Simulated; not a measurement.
# In3F7: further runs on a relaxed guess, part 2 of 3

The task, for In3F7: compute bands, density of states and charges, tighten the relaxation and test it by its phonons.

DFT PBE, scalar-relativistic, plane waves, PAW. The steps go on from the part before.

### 3 Relaxing to 0.001 eV/Å, on the response runs' mesh and smearing

Contents of input.yaml:

```yaml
crystal:
  lattice:
    - [3.1564165733, 1.8223579582, 8.7738843047]
    - [-3.1564165733, 1.8223579582, 8.7738843047]
    - [0.0, -3.6447159165, 8.7738843047]
  atoms:
    - { symbol: In, position: [0.417381097, 0.417381097, 0.417381097] }
    - { symbol: In, position: [0.582618903, 0.582618903, 0.582618903] }
    - { symbol: In, position: [0.0, 0.0, 0.0] }
    - { symbol: F, position: [0.5, 0.5, 0.5] }
    - { symbol: F, position: [0.2050437123, 0.2050437123, 0.7291234825] }
    - { symbol: F, position: [0.7291234825, 0.2050437123, 0.2050437123] }
    - { symbol: F, position: [0.2050437123, 0.7291234825, 0.2050437123] }
    - { symbol: F, position: [0.7949562877, 0.2708765175, 0.7949562877] }
    - { symbol: F, position: [0.2708765175, 0.7949562877, 0.7949562877] }
    - { symbol: F, position: [0.7949562877, 0.7949562877, 0.2708765175] }
basis:
  ecutwfc: 420
kpoints:
  mp_grid: { grid: [6, 6, 6] }
hamiltonian:
  xc: pbe
scf:
  occupations: { method: fermi_dirac, width: 0.15 }
output:
  forces: true
  stress: true
  eigenvalues: true
relax:
  adjacent_minimum: "off"
  f_tol: 0.001
  max_steps: 60
  cell: { stress_tol: 0.01 }
```

On the command line:

```console
> dft run input.yaml --threads 1 --pin off --max-ram 2560MiB --backend cpu --events-out ev --progress --plain --runs-dir out
```

Output:

```text
Warning: RAYON_NUM_THREADS=1 ignored (pool sized by the plan → 1); use --threads N
basis.fft_grid_basis auto: the FFT boxes are laid along the combinations [[1, 0, -1], [0, 1, -1], [0, 0, 1]] of the cell's own vectors, 6.313, 6.313 and 9.501 Å long. The dense box has 45×45×64 points. Along the cell's own vectors, as sized, it would have 64×64×64, 2.02 times as many. Of the 12 symmetry operations that the crystal satisfies within crystal.symmetry.tolerance (time reversal apart; of a slab, those that keep its plane) the dense box along the cell's own vectors carries 12, and the one as laid loses 8 of those. basis.fft_grid_basis: typed keeps the cell's own vectors: state it where this run's energies or levels are differenced outside the engine with another run's, or held beside a run that keeps those vectors.
band count auto-derived: 56 (N_el = 88.0; filled up to band 44; 54 by the electrons, moments and atoms)
Engine: dft, aarch64-unknown-linux-gnu
Pseudopotentials: kind: paw
Pseudopotential: In, paw, valence charge 13, recommended cutoff 420 eV (normal), In.paw
Pseudopotential: F, paw, valence charge 7, recommended cutoff 420 eV (normal), F.paw
Functional definition: PBE
  parameter kappa = 0.804
  parameter beta = 0.06672455060314922
  exchange = pbe_x(kappa = kappa, mu = beta*pi^2/3)
  correlation = pbe_c(beta = beta)
Crystal: 10 atoms, lattice volume = 302.811 Å³
Basis set: ecut = 420 eV, 5921 PW (Γ), FFT grids on a1−a3, a2−a3, a3, exchange–correlation on 90×90×128 points (8 copies of the dense FFT grid, shifted against one another)
Bands: 56, of which v1, the nominal top of the filled ones, is band 44 counted from 1 (43 counted from 0)
Symmetry: 12 space group operations
Space group: R-3m (ITA 166), of the structure as read, at distance tolerance 6.7e-5 Å
k-points: 32 of 216
Non-local potential: In, projectors of the file, l = 0: 2, l = 1: 2, l = 2: 2, l = 3: 2
Non-local potential: F, projectors of the file, l = 0: 2, l = 1: 2, l = 2: 1
PAW form: soft (Blöchl's): semilocal exchange-correlation on the pseudo side does not see the compensation charge
PAW one-centre angular grid: In, 590 points (default); XC on 64 Gauss nodes
PAW one-centre angular grid: F, 110 points (default); XC on 64 Gauss nodes
Initial density: superposition of atomic densities (neutral atoms: chi_scale 0, normalization atom), corrected by the library's trained network
Initial wavefunctions: pseudopotential atomic-orbital guess
Functional: x = pbe(κ = 0.804, μ = 0.2195149727645171), c = pbe(β = 0.06672455060314922)
SCF iter   1: F=—  HF=-22454.466356 eV  |F-HF|=—  |Δ(HF+E_count)|=         —  Δρ=3.90e-3  dr2=4.00e-2  ethr=1.77e-3  ⟨swp⟩=5.9  Hψ=6828  notcnv=0  defer=17
preconditioner: auto → LDOS  [metal: Δε(μ)=0.029 eV  Ē_g=16.236 eV  σ=0.150 eV  W_gap=0.05  n_scr=54 (ndim 8)  ℏωp=20.0 eV  f_vac=0.482  D(μ)=1.33/eV (n_scr^D=2)  β→1.0]
SCF iter   2: F=—  HF=-22454.463039 eV  |F-HF|=—  |Δ(HF+E_count)|=   3.32e-3  Δρ=2.61e-3  dr2=1.89e-2  ethr=4.54e-5  ⟨swp⟩=2.0  Hψ=3760  notcnv=0  defer=109
SCF iter   3: F=—  HF=-22454.457789 eV  |F-HF|=—  |Δ(HF+E_count)|=   5.25e-3  Δρ=5.47e-4  dr2=1.11e-3  ethr=2.14e-5  ⟨swp⟩=2.0  Hψ=3311  notcnv=0  defer=109
SCF iter   4: F=—  HF=-22454.457596 eV  |F-HF|=—  |Δ(HF+E_count)|=   1.92e-4  Δρ=1.63e-4  dr2=6.15e-5  ethr=1.26e-6  ⟨swp⟩=2.0  Hψ=3040  notcnv=0  defer=109
SCF iter   5: F=—  HF=-22454.457607 eV  |F-HF|=—  |Δ(HF+E_count)|=   1.01e-5  Δρ=5.16e-5  dr2=5.44e-6  ethr=6.99e-8  ⟨swp⟩=2.2  Hψ=3092  notcnv=0  defer=108
SCF iter   6: F=-22454.457611 eV  HF=-22454.457611 eV  |F-HF|=3.01e-7  |Δ(HF+E_count)|=   4.32e-6  Δρ=6.86e-6  dr2=9.71e-8  ethr=1.14e-10  ⟨swp⟩=11.3  Hψ=10105  notcnv=0
SCF 1 converged in 6 iterations: F = -22454.457611 eV  dr2 = 9.71e-8
relax step   1: F+E_penalty+E_count = -22454.45761119 eV  Δ(F+E_penalty+E_count) = +0.000e0 eV  max|allowed force component| = 5.076e-2 eV/Å  Δτ_max = 0.0000 Å  P = +0.008 GPa  Ω = 302.811 Å³  (6 SCF iters, dr2 threshold 1.00e-7 eV, accepted)
Crystal: 10 atoms, lattice volume = 302.771 Å³
Initial density: handed on by an earlier stage of this run
Initial wavefunctions: those handed on with the density
iter 1 solved again at ethr=3.14e-7 eV; its pass at ethr=3.10e-3 eV (dr2=2.76e-4 eV) is discarded
SCF iter   1: F=—  HF=-22454.458162 eV  |F-HF|=—  |Δ(HF+E_count)|=         —  Δρ=5.41e-4  dr2=2.99e-4  ethr=3.14e-7  ⟨swp⟩=2.8  Hψ=6878  notcnv=0
preconditioner: auto → LDOS  [metal: Δε(μ)=0.057 eV  Ē_g=16.309 eV  σ=0.150 eV  W_gap=0.09  n_scr=54 (ndim 8)  ℏωp=20.0 eV  f_vac=0.481  D(μ)=1.41/eV (n_scr^D=2)  β→1.0]
SCF iter   2: F=—  HF=-22454.458135 eV  |F-HF|=—  |Δ(HF+E_count)|=   2.73e-5  Δρ=2.56e-4  dr2=1.83e-4  ethr=3.14e-7  ⟨swp⟩=2.0  Hψ=3220  notcnv=0
SCF iter   3: F=—  HF=-22454.458072 eV  |F-HF|=—  |Δ(HF+E_count)|=   6.30e-5  Δρ=5.65e-5  dr2=5.54e-6  ethr=2.08e-7  ⟨swp⟩=2.0  Hψ=2982  notcnv=0
SCF iter   4: F=—  HF=-22454.458070 eV  |F-HF|=—  |Δ(HF+E_count)|=   2.47e-6  Δρ=1.39e-5  dr2=1.40e-7  ethr=1.83e-10  ⟨swp⟩=6.8  Hψ=9007  notcnv=0
SCF iter   5: F=-22454.458070 eV  HF=-22454.458070 eV  |F-HF|=5.17e-9  |Δ(HF+E_count)|=   4.11e-8  Δρ=3.28e-6  dr2=1.35e-8  ethr=1.60e-10  ⟨swp⟩=2.6  Hψ=6306  notcnv=0
SCF 2 converged in 5 iterations: F = -22454.458070 eV  dr2 = 1.35e-8
relax step   2: F+E_penalty+E_count = -22454.45806956 eV  Δ(F+E_penalty+E_count) = -4.584e-4 eV  max|allowed force component| = 1.359e-2 eV/Å  Δτ_max = 0.0046 Å  P = +0.005 GPa  Ω = 302.771 Å³  energy of the carried Pulay correction = +7.717e-5 eV  (5 SCF iters, dr2 threshold 1.61e-7 eV, accepted)
Crystal: 10 atoms, lattice volume = 302.796 Å³
iter 1 solved again at ethr=9.92e-8 eV; its pass at ethr=3.10e-3 eV (dr2=8.73e-5 eV) is discarded
SCF iter   1: F=—  HF=-22454.458095 eV  |F-HF|=—  |Δ(HF+E_count)|=         —  Δρ=2.55e-4  dr2=9.10e-5  ethr=9.92e-8  ⟨swp⟩=2.5  Hψ=6826  notcnv=0
preconditioner: auto → LDOS  [metal: Δε(μ)=0.056 eV  Ē_g=16.310 eV  σ=0.150 eV  W_gap=0.09  n_scr=54 (ndim 8)  ℏωp=20.0 eV  f_vac=0.481  D(μ)=1.41/eV (n_scr^D=2)  β→1.0]
SCF iter   2: F=—  HF=-22454.458046 eV  |F-HF|=—  |Δ(HF+E_count)|=   4.95e-5  Δρ=1.52e-4  dr2=7.17e-5  ethr=9.92e-8  ⟨swp⟩=2.0  Hψ=3231  notcnv=0
SCF iter   3: F=—  HF=-22454.458021 eV  |F-HF|=—  |Δ(HF+E_count)|=   2.53e-5  Δρ=2.75e-5  dr2=1.14e-6  ethr=8.15e-8  ⟨swp⟩=2.0  Hψ=2982  notcnv=0
SCF iter   4: F=—  HF=-22454.458068 eV  |F-HF|=—  |Δ(HF+E_count)|=   4.74e-5  Δρ=7.68e-6  dr2=7.18e-8  ethr=1.30e-9  ⟨swp⟩=2.0  Hψ=3231  notcnv=0
SCF iter   5: F=-22454.458068 eV  HF=-22454.458068 eV  |F-HF|=1.62e-9  |Δ(HF+E_count)|=   6.48e-9  Δρ=1.67e-6  dr2=5.44e-9  ethr=1.31e-11  ⟨swp⟩=7.3  Hψ=7349  notcnv=0
SCF 3 converged in 5 iterations: F = -22454.458068 eV  dr2 = 5.44e-9
relax step   3: F+E_penalty+E_count = -22454.45806792 eV  Δ(F+E_penalty+E_count) = +1.647e-6 eV  max|allowed force component| = 5.484e-4 eV/Å  Δτ_max = 0.0020 Å  P = +0.001 GPa  Ω = 302.796 Å³  energy of the carried Pulay correction = +2.847e-5 eV  (5 SCF iters, dr2 threshold 1.15e-8 eV, accepted)
Crystal: 10 atoms, lattice volume = 302.823 Å³
iter 1 solved again at ethr=2.38e-8 eV; its pass at ethr=3.10e-3 eV (dr2=2.09e-5 eV) is discarded
SCF iter   1: F=—  HF=-22454.458031 eV  |F-HF|=—  |Δ(HF+E_count)|=         —  Δρ=8.61e-5  dr2=2.01e-5  ethr=2.38e-8  ⟨swp⟩=2.2  Hψ=6998  notcnv=0
preconditioner: auto → LDOS  [metal: Δε(μ)=0.055 eV  Ē_g=16.310 eV  σ=0.150 eV  W_gap=0.09  n_scr=54 (ndim 8)  ℏωp=20.0 eV  f_vac=0.481  D(μ)=1.42/eV (n_scr^D=2)  β→1.0]
SCF iter   2: F=—  HF=-22454.457984 eV  |F-HF|=—  |Δ(HF+E_count)|=   4.72e-5  Δρ=7.40e-5  dr2=1.91e-5  ethr=2.28e-8  ⟨swp⟩=2.1  Hψ=3203  notcnv=0
SCF iter   3: F=—  HF=-22454.457972 eV  |F-HF|=—  |Δ(HF+E_count)|=   1.12e-5  Δρ=9.46e-6  dr2=1.51e-7  ethr=2.17e-8  ⟨swp⟩=2.0  Hψ=2982  notcnv=0
SCF iter   4: F=—  HF=-22454.458022 eV  |F-HF|=—  |Δ(HF+E_count)|=   5.00e-5  Δρ=3.87e-6  dr2=2.89e-8  ethr=1.72e-10  ⟨swp⟩=2.0  Hψ=3232  notcnv=0
SCF iter   5: F=—  HF=-22454.458022 eV  |F-HF|=—  |Δ(HF+E_count)|=  4.91e-10  Δρ=6.89e-7  dr2=1.21e-9  ethr=3.28e-11  ⟨swp⟩=2.0  Hψ=2483  notcnv=0
SCF iter   6: F=—  HF=-22454.458022 eV  |F-HF|=—  |Δ(HF+E_count)|=   1.57e-9  Δρ=2.75e-7  dr2=1.24e-10  ethr=1.37e-12  ⟨swp⟩=2.0  Hψ=2929  notcnv=0
SCF iter   7: F=—  HF=-22454.458022 eV  |F-HF|=—  |Δ(HF+E_count)|=  8.00e-11  Δρ=5.19e-8  dr2=4.55e-12  ethr=1.00e-12  ⟨swp⟩=1.8  Hψ=1822  notcnv=0
SCF iter   8: F=-22454.458022 eV  HF=-22454.458022 eV  |F-HF|=3.64e-12  |Δ(HF+E_count)|=  7.28e-12  Δρ=1.27e-8  dr2=2.36e-13  ethr=1.00e-12  ⟨swp⟩=5.8  Hψ=6928  notcnv=0
SCF 4 converged in 8 iterations: F = -22454.458022 eV  dr2 = 2.36e-13
relax step   4: F+E_penalty+E_count = -22454.45802231 eV  Δ(F+E_penalty+E_count) = +4.561e-5 eV  max|allowed force component| = 1.366e-3 eV/Å  Δτ_max = 0.0006 Å  P = +0.001 GPa  Ω = 302.823 Å³  energy of the carried Pulay correction = -2.502e-5 eV  (8 SCF iters, accepted)
Crystal: 10 atoms, lattice volume = 302.860 Å³
iter 1 solved again at ethr=1.68e-8 eV; its pass at ethr=3.10e-3 eV (dr2=1.48e-5 eV) is discarded
SCF iter   1: F=—  HF=-22454.457959 eV  |F-HF|=—  |Δ(HF+E_count)|=         —  Δρ=6.34e-5  dr2=1.35e-5  ethr=1.68e-8  ⟨swp⟩=2.0  Hψ=6998  notcnv=0
preconditioner: auto → LDOS  [metal: Δε(μ)=0.055 eV  Ē_g=16.309 eV  σ=0.150 eV  W_gap=0.09  n_scr=54 (ndim 8)  ℏωp=20.0 eV  f_vac=0.481  D(μ)=1.42/eV (n_scr^D=2)  β→1.0]
SCF iter   2: F=—  HF=-22454.457911 eV  |F-HF|=—  |Δ(HF+E_count)|=   4.76e-5  Δρ=5.94e-5  dr2=1.25e-5  ethr=1.53e-8  ⟨swp⟩=2.2  Hψ=3206  notcnv=0
SCF iter   3: F=—  HF=-22454.457905 eV  |F-HF|=—  |Δ(HF+E_count)|=   5.84e-6  Δρ=7.31e-6  dr2=1.10e-7  ethr=1.42e-8  ⟨swp⟩=2.0  Hψ=2982  notcnv=0
SCF iter   4: F=—  HF=-22454.457953 eV  |F-HF|=—  |Δ(HF+E_count)|=   4.80e-5  Δρ=3.64e-6  dr2=2.60e-8  ethr=1.25e-10  ⟨swp⟩=2.0  Hψ=3231  notcnv=0
SCF iter   5: F=—  HF=-22454.457953 eV  |F-HF|=—  |Δ(HF+E_count)|=   2.90e-9  Δρ=6.11e-7  dr2=7.41e-10  ethr=2.96e-11  ⟨swp⟩=2.0  Hψ=2484  notcnv=0
SCF iter   6: F=-22454.457953 eV  HF=-22454.457953 eV  |F-HF|=1.09e-11  |Δ(HF+E_count)|=   1.34e-9  Δρ=2.57e-7  dr2=1.08e-10  ethr=1.00e-12  ⟨swp⟩=6.3  Hψ=7401  notcnv=0
SCF 5 converged in 6 iterations: F = -22454.457953 eV  dr2 = 1.08e-10
relax step   5: F+E_penalty+E_count = -22454.45795317 eV  Δ(F+E_penalty+E_count) = +6.914e-5 eV  max|allowed force component| = 3.916e-5 eV/Å  Δτ_max = 0.0005 Å  P = -0.000 GPa  Ω = 302.860 Å³  energy of the carried Pulay correction = -9.770e-5 eV  (6 SCF iters, dr2 threshold 1.17e-10 eV, accepted)
Initial wavefunctions: pseudopotential atomic-orbital guess (no wavefunctions were taken with the density)
iter 1 solved again at ethr=5.01e-8 eV; its pass at ethr=3.10e-3 eV (dr2=4.41e-5 eV) is discarded
SCF iter   1: F=—  HF=-22454.457946 eV  |F-HF|=—  |Δ(HF+E_count)|=         —  Δρ=1.53e-5  dr2=3.43e-8  ethr=5.01e-8  ⟨swp⟩=3.2  Hψ=11822  notcnv=0
preconditioner: auto → LDOS  [metal: Δε(μ)=0.055 eV  Ē_g=16.307 eV  σ=0.150 eV  W_gap=0.09  n_scr=54 (ndim 8)  ℏωp=20.0 eV  f_vac=0.481  D(μ)=1.42/eV (n_scr^D=2)  β→1.0]
SCF iter   2: F=—  HF=-22454.458059 eV  |F-HF|=—  |Δ(HF+E_count)|=   1.13e-4  Δρ=3.36e-6  dr2=2.98e-8  ethr=3.90e-11  ⟨swp⟩=4.6  Hψ=4440  notcnv=0
SCF iter   3: F=—  HF=-22454.458058 eV  |F-HF|=—  |Δ(HF+E_count)|=   1.30e-6  Δρ=1.61e-6  dr2=2.73e-9  ethr=3.38e-11  ⟨swp⟩=2.0  Hψ=3197  notcnv=0
SCF iter   4: F=—  HF=-22454.458059 eV  |F-HF|=—  |Δ(HF+E_count)|=   1.25e-6  Δρ=7.06e-7  dr2=1.05e-9  ethr=3.10e-12  ⟨swp⟩=2.4  Hψ=3213  notcnv=0
SCF iter   5: F=—  HF=-22454.458059 eV  |F-HF|=—  |Δ(HF+E_count)|=   5.98e-8  Δρ=1.78e-7  dr2=5.09e-11  ethr=1.20e-12  ⟨swp⟩=2.0  Hψ=3006  notcnv=0
SCF iter   6: F=-22454.458059 eV  HF=-22454.458059 eV  |F-HF|=7.28e-12  |Δ(HF+E_count)|=  7.13e-10  Δρ=3.07e-8  dr2=2.45e-12  ethr=1.00e-12  ⟨swp⟩=7.3  Hψ=9032  notcnv=0
SCF 6 converged in 6 iterations: F = -22454.458059 eV  dr2 = 2.45e-12
relax step   6: F+E_penalty+E_count = -22454.45805933 eV  Δ(F+E_penalty+E_count) = -1.062e-4 eV  max|allowed force component| = 4.229e-5 eV/Å  Δτ_max = 0.0000 Å  P = +0.000 GPa  Ω = 302.860 Å³  stress off target by 5.67e-3 GPa  SCF on the basis re-selected at this cell (its energy is not comparable with the rows above)  (6 SCF iters)
basis re-selected at this cell: Δ(F+E_penalty+E_count) = -1.062e-4 eV, ΔP = +0.001 GPa vs the last step (what re-selecting the basis moved, of the pressure what is left beyond the Pulay correction that the steps carried, after the strain that the cell walked since its last selection, with what the two solves' SCF thresholds leave and, on support functions, any second-order correction that the steps lacked; it is no measure of the basis error at this ecutwfc). This SCF's stress stands 5.67e-3 GPa from its target on what of the cell is left free (relax.cell.stress_tol is 1.00e-2 GPa) and its largest allowed force component is 4.23e-5 eV/Å (relax.f_tol is 1.00e-3 eV/Å): within both
SCF converged after 6 iterations
Free energy (F): -22454.458059 eV
Harris-Foulkes:  -22454.458059 eV  (|F-HF|=7.28e-12)
Internal energy: -22454.347070 eV  (E = F + TS)
E sigma→0 (E₀):  -22454.402564 eV
Entropy (-TS):   -0.110990 eV (-11.099 meV/atom)
Fermi energy:    0.728106 eV
--- Per-component energies (eV) ---
  E_band       = -913.846830
  E_kinetic    = 2167.289485
  E_local      = -13829.270888  (includes V_loc(G=0)·N_el)
  E_nonlocal   = 1623.669125
  E_hartree    = 5756.529178
  E_xc         = -1196.163137
  E_vxc        = -1002.823679  (∫ρ·V_xc dr)
  E_paw        = -13877.389782  (= ΣΔE_a)
  E_vpaw       = -1385.783702  (= ΣTr[D̂ρ^β])
  E_aug_tail   = 0.014320  (compensation charges beyond the density's cutoff)
  E_ewald      = -3099.025371
  E_smearing   = -0.110990  (= −TS)
  E_closure    = -0.000000  (closes the sum)
  Σ components = -22454.458059   (vs F -22454.458059, Δ=0.00e0)
--- Forces (eV/Å), atoms counted from 1 ---
  atom   1  In     0.00000000    -0.00000000     0.00004229
  atom   2  In     0.00000000     0.00000000    -0.00004229
  atom   3  In     0.00000000     0.00000000     0.00000000
  atom   4  F      0.00000000     0.00000000    -0.00000000
  atom   5  F      0.00000000     0.00002912     0.00003155
  atom   6  F     -0.00002521    -0.00001456     0.00003155
  atom   7  F      0.00002521    -0.00001456     0.00003155
  atom   8  F     -0.00002521     0.00001456    -0.00003155
  atom   9  F      0.00002521     0.00001456    -0.00003155
  atom  10  F      0.00000000    -0.00002912    -0.00003155
  max |Σ_I F_I| component: 3.62e-18 eV/Å
--- Stress (GPa, compression-positive) ---
        0.003466       0.000000       0.000000
        0.000000       0.003466       0.000000
        0.000000       0.000000      -0.005672
  P = ⅓ Tr σ = 0.0004 GPa (0.004 kbar)
--- Band table (eV; the first three rows and the last of 32) ---
  k-point 0: bands = ["-23.0413", "-22.9814", "-22.8332", "-22.8332", "-22.8253", "-22.7929", "-22.7929", "-13.9649", "-13.9649", "-13.7384", "-13.6468", "-13.6468", "-13.6337", "-13.6310", "-13.6310", "-13.6067", "-13.6067", "-13.5838", "-13.5838", "-13.4617", "-13.2734", "-13.2734", "-7.7819", "-6.9923", "-5.5376", "-5.5365", "-5.5365", "-4.3078", "-4.3078", "-4.1972", "-3.9602", "-3.9602", "-3.9492", "-3.9492", "-3.7770", "-3.7238", "-3.7238", "-3.6396", "-3.6396", "-3.5708", "-3.3634", "-3.3634", "-3.3328", "-0.7917", "1.3983", "3.6407", "5.4785", "5.6724", "5.6724", "6.0893", "6.0893", "6.2281", "6.7669", "7.4869", "8.5113", "8.5113"]
  k-point 1: bands = ["-23.0342", "-22.9825", "-22.8460", "-22.8330", "-22.8125", "-22.7991", "-22.7931", "-13.9657", "-13.9359", "-13.7361", "-13.6489", "-13.6466", "-13.6376", "-13.6301", "-13.6264", "-13.6071", "-13.6050", "-13.5863", "-13.5860", "-13.4615", "-13.3198", "-13.2747", "-7.6743", "-6.8834", "-5.6804", "-5.5227", "-5.5068", "-4.4026", "-4.3083", "-4.1823", "-4.0252", "-4.0213", "-3.9409", "-3.8975", "-3.7824", "-3.7661", "-3.7036", "-3.6852", "-3.6479", "-3.5887", "-3.4084", "-3.3760", "-3.3497", "-0.5399", "1.4798", "3.5888", "4.9387", "5.6199", "5.6669", "6.0450", "6.1288", "6.3937", "7.0095", "7.7184", "7.9593", "8.4665"]
  k-point 2: bands = ["-23.0170", "-22.9865", "-22.8566", "-22.8326", "-22.8162", "-22.7982", "-22.7937", "-13.9674", "-13.8674", "-13.7250", "-13.6529", "-13.6427", "-13.6410", "-13.6238", "-13.6221", "-13.6091", "-13.6036", "-13.5902", "-13.5897", "-13.4615", "-13.4346", "-13.2773", "-7.3887", "-6.6465", "-6.0333", "-5.4707", "-5.4421", "-4.6863", "-4.3459", "-4.1524", "-4.0990", "-4.0006", "-3.9506", "-3.8746", "-3.8678", "-3.7912", "-3.7412", "-3.7365", "-3.6468", "-3.6067", "-3.4535", "-3.4261", "-3.3532", "-0.0025", "1.5850", "3.3013", "4.8875", "5.1893", "5.5772", "5.8873", "5.9270", "6.6436", "7.1394", "7.8975", "8.3965", "8.7172"]
  k-point 31: bands = ["-23.0327", "-22.9928", "-22.8332", "-22.8332", "-22.8225", "-22.7929", "-22.7929", "-13.9677", "-13.9677", "-13.7456", "-13.6495", "-13.6495", "-13.6302", "-13.6302", "-13.6270", "-13.5917", "-13.5917", "-13.5891", "-13.5891", "-13.4600", "-13.2788", "-13.2788", "-7.9158", "-6.6710", "-5.7297", "-5.5078", "-5.5078", "-4.4246", "-4.4246", "-4.1633", "-4.0028", "-4.0028", "-3.9305", "-3.8129", "-3.8129", "-3.7245", "-3.7245", "-3.6415", "-3.6415", "-3.5708", "-3.3631", "-3.3631", "-3.3331", "0.1279", "0.2411", "4.5155", "5.1435", "5.7280", "5.7280", "5.9975", "5.9975", "6.4206", "6.6643", "7.4534", "7.9758", "8.1407"]
--- Relaxed structure (5 steps of the walk, 5 accepted, 1 SCFs on fresh bases) ---
  F+E_penalty+E_count = -22454.45805933 eV   max|allowed force component| = 4.229e-5 eV/Å   (the final SCF, on the basis selected at the relaxed cell)
  cell:  # Å, volume = 302.8603 Å³
    - [3.157331580994054, 1.8228862381911646, 8.770237708796321]
    - [-3.157331580994054, 1.8228862381911646, 8.770237708796321]
    - [-1.3988325192720672e-33, -3.645772476432307, 8.770237708785933]
  atoms:
    - { symbol: In, position: [0.41725338581864546, 0.41725338581864546, 0.4172533858186455] }
    - { symbol: In, position: [0.5827466141813545, 0.5827466141813545, 0.5827466141813546] }
    - { symbol: In, position: [-1.610167806479181e-21, -7.514391284687286e-22, -2.4978590671041008e-20] }
    - { symbol: F, position: [0.5, 0.5, 0.5000000000000001] }
    - { symbol: F, position: [0.2049886517036362, 0.2049886517036362, 0.7299637648453563] }
    - { symbol: F, position: [0.7299637648453562, 0.204988651703636, 0.20498865170363612] }
    - { symbol: F, position: [0.204988651703636, 0.7299637648453562, 0.20498865170363612] }
    - { symbol: F, position: [0.7950113482963639, 0.2700362351546439, 0.7950113482963641] }
    - { symbol: F, position: [0.2700362351546439, 0.7950113482963639, 0.7950113482963641] }
    - { symbol: F, position: [0.7950113482963641, 0.7950113482963641, 0.27003623515464414] }
```

It took 3.4 min on 1 thread of Arm Neoverse V1, shared host; peak memory 0.73 GiB.

Relaxation path:

```
step  E - E(step 1) (eV/cell)  largest force component (eV/Å)  pressure (GPa)  volume (Å³)
   1                   0.0000                          0.0508            0.01       302.81
   2                  -0.0005                          0.0136            0.00       302.77
   3                  -0.0005                          0.0005            0.00       302.80
   4                  -0.0004                          0.0014            0.00       302.82
   5                  -0.0003                          0.0000            0.00       302.86
   6                  -0.0004                          0.0000            0.00       302.86
```

Step 1 is the start. Step 6 repeats the geometry before it on a plane-wave basis chosen anew for that cell, so its energy need not be comparable with the rows above.

Lengths and angles in the start's conventional setting:

|  | before | after | change |
| --- | --- | --- | --- |
| a (Å) | 6.313 | 6.315 | 0.0 % |
| b (Å) | 6.313 | 6.315 | 0.0 % |
| c (Å) | 26.322 | 26.311 | 0.0 % |
| volume (Å³/atom) | 30.28 | 30.29 | 0.0 % |
| shortest distance (Å) | 2.121 | 2.123 | +0.1 % |
| space group (0.01 Å) | R-3m | R-3m | same |

The run keeps the 12 symmetry operations of the start, so it could not have lowered the symmetry.

[end of part 2 of 3]
